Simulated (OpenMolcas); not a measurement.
# H2 (SMILES [H][H]): a chain of runs

We compute the energy (HF/3-21G), then a single-point energy (CASSCF(2,2)/3-21G), then a single-point energy (CASPT2(2,2)/3-21G), then the energy (SC-NEVPT2(2,2)/3-21G), then the energy (MRCI(2,2)/3-21G) of H2. 

Program for the calculation: OpenMolcas 26.06.

1 further run of the same task is left out (set aside as unsound or not needed).

## 1. The system as given

H2 has 2 atoms, charge 0, and is taken as a singlet. SMILES: `[H][H]`. The coordinates come from a PBE0-D4/def2-TZVP relaxation.

Bond lengths: H1–H2 0.746 Å.

## 2. The energy at HF/3-21G (run 1)

File step1.input:

```
* H2 Hartree-Fock
&GATEWAY
BASLIB=$CurrDir
COORD
2
angstrom
H        0.319300      -0.099200       0.165500
H       -0.319300       0.099200      -0.165500
BASIS=3-21G
GROUP=NoSym
&SEWARD
&SCF
PRORBITALS=1 1
```

The basis set 3-21G is read from a file made from the Basis Set Exchange's data (not shown).

On the command line:

```
$ export MOLCAS_MEM=1860
$ pymolcas step1.input > step1.log
```

Log, shortened:

```text
--- Start Module: gateway ---
[...]
--- Stop Module: gateway /rc=_RC_ALL_IS_WELL_ ---
--- Start Module: seward ---
[...]
      Basis functions            4
--- Stop Module: seward /rc=_RC_ALL_IS_WELL_ ---
--- Start Module: scf ---
[...]
       Convergence after   5 Iterations
[...]
::    Total SCF energy                                 -1.1228673743
[...]
      Total spin, S                                     0.0000000000
[...]
      Total electronic charge=    2.000000
      Total            charge=    0.000000
[...]
      Dipole Moment (debye):
      Origin of the operator (angstrom)=    0.0000    0.0000    0.0000
                   X=  4.3387E-15               Y= -1.3051E-15               Z=  2.2046E-15           Total=  5.0386E-15
      Quadrupole Moment (debye*angstrom):
[...]
--- Stop Module: scf /rc=_RC_ALL_IS_WELL_ ---
[...]
```

Run time: 1.7 s. Hardware: 1 thread of Intel Xeon Platinum 8488C (Sapphire Rapids), shared host; peak memory 0.37 GiB.

## 3. The energy at CASSCF(2,2)/3-21G (run 2)

File step2.input:

```
>>> EXPORT MOLCAS_PRINT=2

&gateway
  baslib
  $CurrDir
  coord
  2
  angstrom
  H        0.319300      -0.099200       0.165500
  H       -0.319300       0.099200      -0.165500
  basis
  3-21G
  group
  NoSym

&seward

&rasscf
  fileorb
  $CurrDir/step1.ScfOrb
  spin
  1
  nactel
  2 0 0
  inactive
  0
  ras2
  2
  orblisting
  Nothing
```

The basis set 3-21G is read from a file made from the Basis Set Exchange's data (not shown).

On the command line:

```
$ export MOLCAS_MEM=1860
$ pymolcas step2.input > step2.log
```

Log, shortened:

```text
--- Start Module: gateway ---
[...]
--- Stop Module: gateway /rc=_RC_ALL_IS_WELL_ ---
--- Start Module: seward ---
[...]
      Basis functions            4
--- Stop Module: seward /rc=_RC_ALL_IS_WELL_ ---
--- Start Module: rasscf ---
[...]
      Number of active orbitals                  2
[...]
      Spin quantum number                      0.0
[...]
      Active orbitals                            2
[...]
      Number of CSFs                             3
[...]
      Number of root(s) required                 1
[...]
      Convergence after  8 iterations
[...]
      printout of CI-coefficients larger than  0.05 for root  1
      energy=      -1.142524
      conf/sym  11     Coeff  Weight
             1  20   0.99368 0.98740
             3  02  -0.11225 0.01260
      Natural orbitals and occupation numbers for root  1
      sym 1:   1.974800   0.025200
      ************************************************************************************************************************
      *                                                    Final results                                                     *
[...]
::    RASSCF root number  1 Total energy:     -1.14252421
[...]
      Total electronic charge=    2.000000
      Total            charge=   -0.000000
[...]
      Dipole Moment (debye):
      Origin of the operator (angstrom)=    0.0000    0.0000    0.0000
                   X=  1.0935E-15               Y= -2.8219E-16               Z=  5.4674E-16           Total=  1.2547E-15
      Quadrupole Moment (debye*angstrom):
[...]
--- Stop Module: rasscf /rc=_RC_ALL_IS_WELL_ ---
[...]
```

Wall time 1.9 s (1 thread of Intel Xeon Platinum 8488C (Sapphire Rapids), shared host); peak memory 0.37 GiB.

## 4. A single-point energy at CASPT2(2,2)/3-21G (run 3)

File step3.inp:

```
&GATEWAY
 BasLib=$CurrDir
 Coord
 2
 angstrom
 H        0.319300      -0.099200       0.165500
 H       -0.319300       0.099200      -0.165500
 Basis=3-21G
 Group=NoSym

&SEWARD

&RASSCF
 FileOrb=$CurrDir/step2.RasOrb
 Spin=1
 Nactel=2 0 0
 Inactive=0
 Ras2=2
 OrbListing=Nothing

&CASPT2
 Imaginary=0.1
 Frozen=0
```

The basis set 3-21G is read from a file made from the Basis Set Exchange's data (not shown).

On the command line:

```
$ export MOLCAS_MEM=1860
$ pymolcas step3.inp > step3.log
```

Log, shortened:

```text
--- Start Module: gateway ---
[...]
--- Stop Module: gateway /rc=_RC_ALL_IS_WELL_ ---
[...]
      Basis functions            4
[...]
--- Start Module: rasscf ---
[...]
      Number of active orbitals                  2
[...]
      Spin quantum number                      0.0
[...]
      Active orbitals                            2
[...]
      Number of CSFs                             3
[...]
      Number of root(s) required                 1
[...]
      Convergence after  4 iterations
[...]
      printout of CI-coefficients larger than  0.05 for root  1
      energy=      -1.142524
      conf/sym  11     Coeff  Weight
             1  20   0.99368 0.98740
             3  02  -0.11225 0.01260
      Natural orbitals and occupation numbers for root  1
      sym 1:   1.974800   0.025200
      ************************************************************************************************************************
      *                                                    Final results                                                     *
[...]
::    RASSCF root number  1 Total energy:     -1.14252421
[...]
      Total electronic charge=    2.000000
      Total            charge=   -0.000000
[...]
      Dipole Moment (debye):
      Origin of the operator (angstrom)=    0.0000    0.0000    0.0000
                   X=  2.6455E-15               Y= -8.2893E-16               Z=  1.2522E-15           Total=  3.0420E-15
      Quadrupole Moment (debye*angstrom):
[...]
--- Stop Module: rasscf /rc=_RC_ALL_IS_WELL_ ---
--- Start Module: caspt2 ---
[...]
 ###    WARNING: User changed nr of frozen orbitals.                         ###
 ###############################################################################
[...]
      E2 (Variational):          -0.0038777516
      Total energy:              -1.1464019568
[...]
      Reference weight:           0.99876
[...]
::    CASPT2 Root  1     Total energy:     -1.14640196
[...]
--- Stop Module: caspt2 /rc=_RC_ALL_IS_WELL_ ---
[...]
```

Wall time 1.8 s (1 thread of Intel Xeon Platinum 8488C (Sapphire Rapids), shared host); peak memory 0.37 GiB.

(Continued in part 2 of 2.)
